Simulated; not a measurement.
# CaBr: the cost of one run

Computed with an electronic-structure code (DFT PBE, scalar-relativistic, plane waves, PAW, unless a step's input says otherwise).

1 further run of the same task is left out (it didn't finish).

### 1 The system as given

Symmetry: P4/mmm, No. 123, tetragonal system. The conventional cell has a = 3.559 Å, b = 3.559 Å, c = 4.664 Å, α = 90.00°, β = 90.00°, γ = 90.00°. Around Ca (site symmetry 4/mmm) lie 8 Br at 3.43 Å and 4 Ca at 3.56 Å. Br (site symmetry 4/mmm) has 8 Ca at 3.43 Å as nearest neighbours.

Structure file:

```cif
data_structure
_symmetry_space_group_name_H-M 'P4/mmm'
_symmetry_Int_Tables_number 123
_cell_length_a 3.5587
_cell_length_b 3.5587
_cell_length_c 4.6644
_cell_angle_alpha 90.000
_cell_angle_beta 90.000
_cell_angle_gamma 90.000
_cell_volume 59.07
loop_
_atom_site_label
_atom_site_type_symbol
_atom_site_symmetry_multiplicity
_atom_site_Wyckoff_symbol
_atom_site_fract_x
_atom_site_fract_y
_atom_site_fract_z
_atom_site_occupancy
Ca1 Ca 1 d 0.50000 0.50000 0.50000 1
Br1 Br 1 a 0.00000 0.00000 0.00000 1
```

This is candidate A: CuAu (L1_0) type (P4/mmm, No. 123).

(A quick probe on a coarse mesh, which set the mesh and smearing, is not shown.)

### 3 The relaxation (candidate A)

The input, input.yaml:

```yaml
crystal:
  lattice:
    - [3.5586670893, 0.0, 0.0]
    - [0.0, 3.5586670893, 0.0]
    - [0.0, 0.0, 4.6643957921]
  atoms:
    - { symbol: Ca, position: [0.5, 0.5, 0.5] }
    - { symbol: Br, position: [0.0, 0.0, 0.0] }
basis:
  ecutwfc: 420
kpoints:
  mp_grid: { grid: [16, 16, 12] }
hamiltonian:
  xc: pbe
scf:
  occupations: { method: gaussian, width: 0.1 }
output:
  forces: true
  stress: true
  eigenvalues: true
relax:
  adjacent_minimum: "off"
  f_tol: 0.01
  max_steps: 80
  cell: { stress_tol: 0.05 }
```

Launch:

```bash
$ dft run input.yaml --threads 1 --pin off --max-ram 2560MiB --backend cpu --events-out ev --progress --plain --runs-dir out
```

**Question.** How long does this run take on 1 thread of Arm Neoverse V1, shared host, and how much memory does it need?

About 2.8 min, with a peak of 0.5 GiB.
